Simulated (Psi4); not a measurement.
# One shape, several levels: C2H6Se (dimethyl selenide)

Wanted: a comparison of 4 runs (HF/STO-3G, B3LYP/6-31G*, B2PLYP/cc-pVDZ, HSE06/cc-pVDZ) of C2H6Se (dimethyl selenide). 

The calculation is run with Psi4 1.11.

## (1) The structure to begin with

C2H6Se: 9 atoms, total charge 0, spin state singlet. As SMILES, `C[Se]C`. The C1–H5 distance was set to 1.634 Å, away from the relaxed value. At this shape a bond of the SMILES string is far longer than usual.

Bond lengths: C1–Se2 1.940 Å, Se2–C3 1.940 Å, C1–H4 1.090 Å, C1–H6 1.090 Å, C3–H7 1.090 Å, C3–H8 1.090 Å, C3–H9 1.089 Å. Angles: C1–Se2–C3 96.9°, Se2–C1–H4 110.4°, Se2–C1–H6 110.4°, Se2–C3–H7 110.4°, Se2–C3–H8 110.4°, Se2–C3–H9 107.0°, H4–C1–H6 110.4°, H7–C3–H8 110.4°, H7–C3–H9 109.3°, H8–C3–H9 109.3°. A long bond or contact: C1–H5 1.634 Å.

## (2) Energy and forces at HF/STO-3G (run 1)

File c2h6se.py:

```python
import psi4

psi4.set_memory(1600000000)
psi4.set_num_threads(1)
psi4.core.set_output_file('c2h6se.out', False)

molecule = psi4.geometry("""
0 1
C     -0.646897     0.327971    -0.716026
Se     1.084603     0.229271     0.153774
C      0.573203    -1.013229     1.553374
H     -0.945097    -0.654229    -1.081226
H     -0.489400     1.349300    -1.982000
H     -1.395497     0.720271    -0.028426
H     -0.210697    -0.582629     2.175774
H      0.239103    -1.955929     1.121074
H      1.459003    -1.190629     2.162274
units angstrom
symmetry c1
""")

psi4.set_options({
    'basis': 'STO-3G',
    'puream': True,
    'e_convergence': 1e-09,
    'd_convergence': 1e-08,
    'scf_type': 'pk',
})

result, w = psi4.gradient('hf', molecule=molecule, return_wfn=True)
print('gradient / Eh bohr^-1')
print(result.np.round(6))
print(f'energy = {w.energy():.10f} Eh')
```

Command:

```console
$ python c2h6se.py
```

c2h6se.out:

```text
[...]
  Running in c1 symmetry.
[...]
  Nuclear repulsion =  184.855823223406190
[...]
  Multiplicity = 1
[...]
  Nalpha       = 26
  Nbeta        = 26
[...]
    Number of basis functions: 34
[...]
   @RHF iter   1: -2451.56641373052253   -4.24490e+00   1.29847e-02 ADIIS/DIIS
[...]
   @RHF iter  10: -2451.73870433770071   -2.27374e-12   3.39169e-09 DIIS
[...]
    Orbital Energies [Eh]
    ---------------------
    Doubly Occupied:
       1A   -455.592990     2A    -58.756687     3A    -53.471526
       4A    -53.470703     5A    -53.469079     6A    -11.058973
       7A    -11.050861     8A     -8.219665     9A     -6.060926
      10A     -6.056219    11A     -6.046704    12A     -1.680706
      13A     -1.680116    14A     -1.669785    15A     -1.665153
      16A     -1.663202    17A     -0.961972    18A     -0.883613
      19A     -0.695867    20A     -0.562323    21A     -0.549324
      22A     -0.535042    23A     -0.459850    24A     -0.367176
      25A     -0.338408    26A     -0.244155
[...]
  @RHF Final Energy: -2451.73870433770071
   => Energetics <=
    Nuclear Repulsion Energy =            184.8558232234061904
    One-Electron Energy =               -3798.7670067886811012
    Two-Electron Energy =                1162.1724792275742857
    Total Energy =                      -2451.7387043377002556
[...]
 Multipole Moments:
 ------------------------------------------------------------------------------------
     Multipole            Electronic (a.u.)      Nuclear  (a.u.)        Total (a.u.)
 ------------------------------------------------------------------------------------
 L = 1.  Multiply by 2.5417464519 to convert [e a0] to [Debye]
 Dipole X            :          8.6253041           -9.1438752           -0.5185711
 Dipole Y            :          4.0391824           -4.3526156           -0.3134332
 Dipole Z            :         -1.5684735            1.7548656            0.1863921
 Magnitude           :                                                    0.6339545
[...]
  -Total Gradient:
     Atom            X                  Y                   Z
    ------   -----------------  -----------------  -----------------
       1       -0.028004514893    -0.091881795418     0.107891136595
       2        0.002163166009    -0.000464633035     0.001570673407
       3       -0.003814157979    -0.005752193419     0.005757788159
       4        0.003327029081    -0.004204015632     0.006701751525
       5        0.019198291986     0.102596255291    -0.125725493953
       6        0.003254256925    -0.003996077561     0.006880025785
       7       -0.002235296323     0.005087869392     0.000954500494
       8        0.000291655431    -0.002596663351    -0.004953467008
       9        0.005819569739     0.001211253698     0.000923084996
[...]
```

Standard output:

```text
gradient / Eh bohr^-1
[[-0.028005 -0.091882  0.107891]
 [ 0.002163 -0.000465  0.001571]
 [-0.003814 -0.005752  0.005758]
 [ 0.003327 -0.004204  0.006702]
 [ 0.019198  0.102596 -0.125725]
 [ 0.003254 -0.003996  0.00688 ]
 [-0.002235  0.005088  0.000955]
 [ 0.000292 -0.002597 -0.004953]
 [ 0.00582   0.001211  0.000923]]
energy = -2451.7387043377 Eh
```

Run time: 2 s. Hardware: 1 thread of Intel Xeon Platinum 8488C (Sapphire Rapids), shared host; peak memory 0.2 GiB.

## (3) Energy and gradient at B3LYP/6-31G(d) (Cartesian functions) (run 2)

File c2h6se.dat:

```
memory 1.6 GB

molecule mol {
  0 1
  C
  Se 1 1.940203
  C 2 1.940159 1 96.93506
  H 1 1.0895 2 110.40612 3 -61.09035
  H 1 1.6342 4 109.27658 2 117.47606
  H 1 1.089539 4 110.37027 5 120.19027
  H 3 1.089632 2 110.40218 1 -61.20521
  H 3 1.089582 7 110.36135 2 -122.33438
  H 3 1.089436 8 109.27993 7 120.18387
  symmetry c1
}

set basis 6-31G*
set puream false
set e_convergence 1e-09
set d_convergence 1e-08
set scf_type pk
set dft_radial_points 99
set dft_spherical_points 590

E, wfn = gradient('b3lyp', return_wfn=True)
oeprop(wfn, 'QUADRUPOLE', 'WIBERG_LOWDIN_INDICES', 'LOWDIN_CHARGES')
print_variables()
```

Command:

```console
$ psi4 -i c2h6se.dat -o c2h6se.out -n 1
```

c2h6se.out, shortened:

```text
[...]
  Running in c1 symmetry.
[...]
  Nuclear repulsion =  184.855801917735249
[...]
  Multiplicity = 1
[...]
  Nalpha       = 26
  Nbeta        = 26
[...]
    Number of basis functions: 77
[...]
   @RKS iter   1: -2480.17522383658843   -2.22478e+00   3.02804e-02 DIIS/ADIIS
[...]
   @RKS iter  11: -2481.04236971684531   -5.45697e-12   6.39433e-09 DIIS
[...]
    Orbital Energies [Eh]
    ---------------------
    Doubly Occupied:
       1A   -453.886725     2A    -58.081923     3A    -52.139748
       4A    -52.138537     5A    -52.135648     6A    -10.244946
       7A    -10.208663     8A     -7.815647     9A     -5.761586
      10A     -5.757381    11A     -5.747016    12A     -2.095273
      13A     -2.094791    14A     -2.086116    15A     -2.082789
      16A     -2.081059    17A     -0.771227    18A     -0.690832
      19A     -0.591129    20A     -0.438943    21A     -0.429774
      22A     -0.415716    23A     -0.386963    24A     -0.322113
      25A     -0.304101    26A     -0.209248
[...]
  @RKS Final Energy: -2481.04236971684531
   => Energetics <=
    Nuclear Repulsion Energy =            184.8558019177352492
    One-Electron Energy =               -3817.2483885915426072
    Two-Electron Energy =                1231.9089290433032602
    DFT Exchange-Correlation Energy =     -80.5587120863410320
    Empirical Dispersion Energy =           0.0000000000000000
    VV10 Nonlocal Energy =                  0.0000000000000000
    Total Energy =                      -2481.0423697168453145
[...]
  -Total Gradient:
     Atom            X                  Y                   Z
    ------   -----------------  -----------------  -----------------
       1       -0.000035539789    -0.066911216426     0.022128776683
       2       -0.000024765353    -0.017221942078    -0.007015593171
       3        0.000052964845     0.007973289030     0.001680400724
       4       -0.002614917796    -0.007969582744     0.004745617752
       5        0.000099331153     0.087726756558    -0.024886115007
       6        0.002566490812    -0.007988603603     0.004749553550
       7        0.001387807161     0.002055485673     0.000367209144
       8       -0.001421843135     0.002060288338     0.000373562659
       9       -0.000009524930     0.000272138246    -0.002142162276
[...]
 Multipole Moments:
 ------------------------------------------------------------------------------------
[...]
```

Run time: 18 s. Hardware: 1 thread of Intel Xeon Platinum 8488C (Sapphire Rapids), shared host; peak memory 1.1 GiB.

Run 3 isn't shown in full; the table further down has it.

## (4) Energy and gradient at HSE06/cc-pVDZ (run 4)

File run.py:

```python
import numpy as np
from ase.calculators.psi4 import Psi4
from ase import Atoms

mol = Atoms(['C', 'Se', 'C', 'H', 'H', 'H', 'H', 'H', 'H'], positions=[
    [-0.646897, 0.327971, -0.716026],
    [1.084603, 0.229271, 0.153774],
    [0.573203, -1.013229, 1.553374],
    [-0.945097, -0.654229, -1.081226],
    [-0.489400, 1.349300, -1.982000],
    [-1.395497, 0.720271, -0.028426],
    [-0.210697, -0.582629, 2.175774],
    [0.239103, -1.955929, 1.121074],
    [1.459003, -1.190629, 2.162274],
])
calc = Psi4(atoms=mol, method='hse06', basis='cc-pVDZ', memory='1600MB', num_threads=1, charge=0, multiplicity=1, label='c2h6se', reference='rks')
calc.psi4.set_options({'puream': True, 'e_convergence': 1e-09, 'd_convergence': 1e-08, 'scf_type': 'pk', 'dft_radial_points': 99, 'dft_spherical_points': 590})
mol.calc = calc

forces = mol.get_forces()
print(f'energy: {mol.get_potential_energy():.6f} eV')
print('forces / eV A^-1')
print(np.round(forces, 5))
```

Command:

```console
$ python run.py
```

c2h6se.dat, shortened:

```text
[...]
  Running in c1 symmetry.
[...]
  Nuclear repulsion =  184.855823223406190
[...]
  Multiplicity = 1
[...]
  Nalpha       = 26
  Nbeta        = 26
[...]
    Number of basis functions: 85
[...]
   @RKS iter   1: -2480.40223660247329   -2.49064e+00   1.19725e-02 DIIS/ADIIS
[...]
   @RKS iter  12: -2480.87429300771601    5.00222e-12   1.81643e-09 DIIS
[...]
  @RKS Final Energy: -2480.87429300771601
   => Energetics <=
    Nuclear Repulsion Energy =            184.8558232234061904
    One-Electron Energy =               -3817.5370710696424794
    Two-Electron Energy =                1227.8684144678907160
    DFT Exchange-Correlation Energy =     -76.0614596293710008
    Empirical Dispersion Energy =           0.0000000000000000
    VV10 Nonlocal Energy =                  0.0000000000000000
    Total Energy =                      -2480.8742930077160054
[...]
 Multipole Moments:
 ------------------------------------------------------------------------------------
     Multipole            Electronic (a.u.)      Nuclear  (a.u.)        Total (a.u.)
 ------------------------------------------------------------------------------------
 L = 1.  Multiply by 2.5417464519 to convert [e a0] to [Debye]
 Dipole X            :          8.6888864           -9.1438752           -0.4549888
 Dipole Y            :          3.9998040           -4.3526156           -0.3528116
 Dipole Z            :         -1.4897744            1.7548656            0.2650911
 Magnitude           :                                                    0.6338486
[...]
  -Total Gradient:
     Atom            X                  Y                   Z
    ------   -----------------  -----------------  -----------------
       1       -0.015814890340    -0.048538230916     0.056534957125
       2       -0.004370114538    -0.005811189773     0.005738663589
       3        0.002094013494    -0.001898883955     0.003282815428
       4        0.001588834195     0.002417194384     0.010306859153
       5        0.010239040285     0.058491939654    -0.071982134656
       6        0.005367007993    -0.009127728500     0.001481415080
       7        0.004547933055    -0.002137370690    -0.004216505647
       8        0.001895415392     0.005983436617     0.002016509226
       9       -0.005572397476     0.000604600007    -0.003152117407
[...]
```

On the terminal:

```text
energy: -67508.028065 eV
forces / eV A^-1
[[ 0.81323  2.49594 -2.90714]
 [ 0.22472  0.29882 -0.29509]
 [-0.10768  0.09764 -0.16881]
 [-0.0817  -0.1243  -0.53   ]
 [-0.52651 -3.00778  3.70147]
 [-0.27598  0.46937 -0.07618]
 [-0.23386  0.10991  0.21682]
 [-0.09747 -0.30768 -0.10369]
 [ 0.28654 -0.03109  0.16209]]
```

Wall time 1.9 min (1 thread of Intel Xeon Platinum 8488C (Sapphire Rapids), shared host); peak memory 1.2 GiB.

## (5) Overview of the runs

```
run                                             level  Cartesian functions         integration grid   energy (Eh)  dipole moment (D)  HOMO energy (eV)  LUMO energy (eV)  wall time
  1                                         HF/STO-3G                   no                        –  -2451.738704               1.61             -6.64              8.45        2 s
  2                B3LYP/6-31G* (Cartesian functions)                  yes  99 radial × 590 angular  -2481.042370               1.88             -5.69             -0.44       18 s
  3  B2PLYP/cc-pVDZ (density fitting for correlation)                   no  99 radial × 590 angular  -2480.742083                  –             -6.93              0.97       30 s
  4                                     HSE06/cc-pVDZ                   no  99 radial × 590 angular  -2480.874293               1.61             -5.53             -0.79    1.9 min
```

## (6) What came out

```
                       quantity           value
            run 4: total energy  -2480.87429 Eh
           run 4: dipole moment          1.61 D
             run 4: HOMO energy        -5.53 eV
             run 4: LUMO energy        -0.79 eV
           run 4: HOMO–LUMO gap         4.74 eV
run 4: largest force on an atom      4.798 eV/Å
```

**Reading.** Over runs 1, 2, 4 the dipole moment (its size) runs from 1.61 D (HSE06/cc-pVDZ) to 1.88 D (B3LYP/6-31G*). The two ends differ in method and basis. The HOMO–LUMO gap runs from 4.74 eV (HSE06/cc-pVDZ) to 15.09 eV (HF/STO-3G). Totals of different functionals can't be ranked against each other. In run 1 the basis is minimal, so the values are rough. All runs together took 2.8 min, the longest 1.9 min.
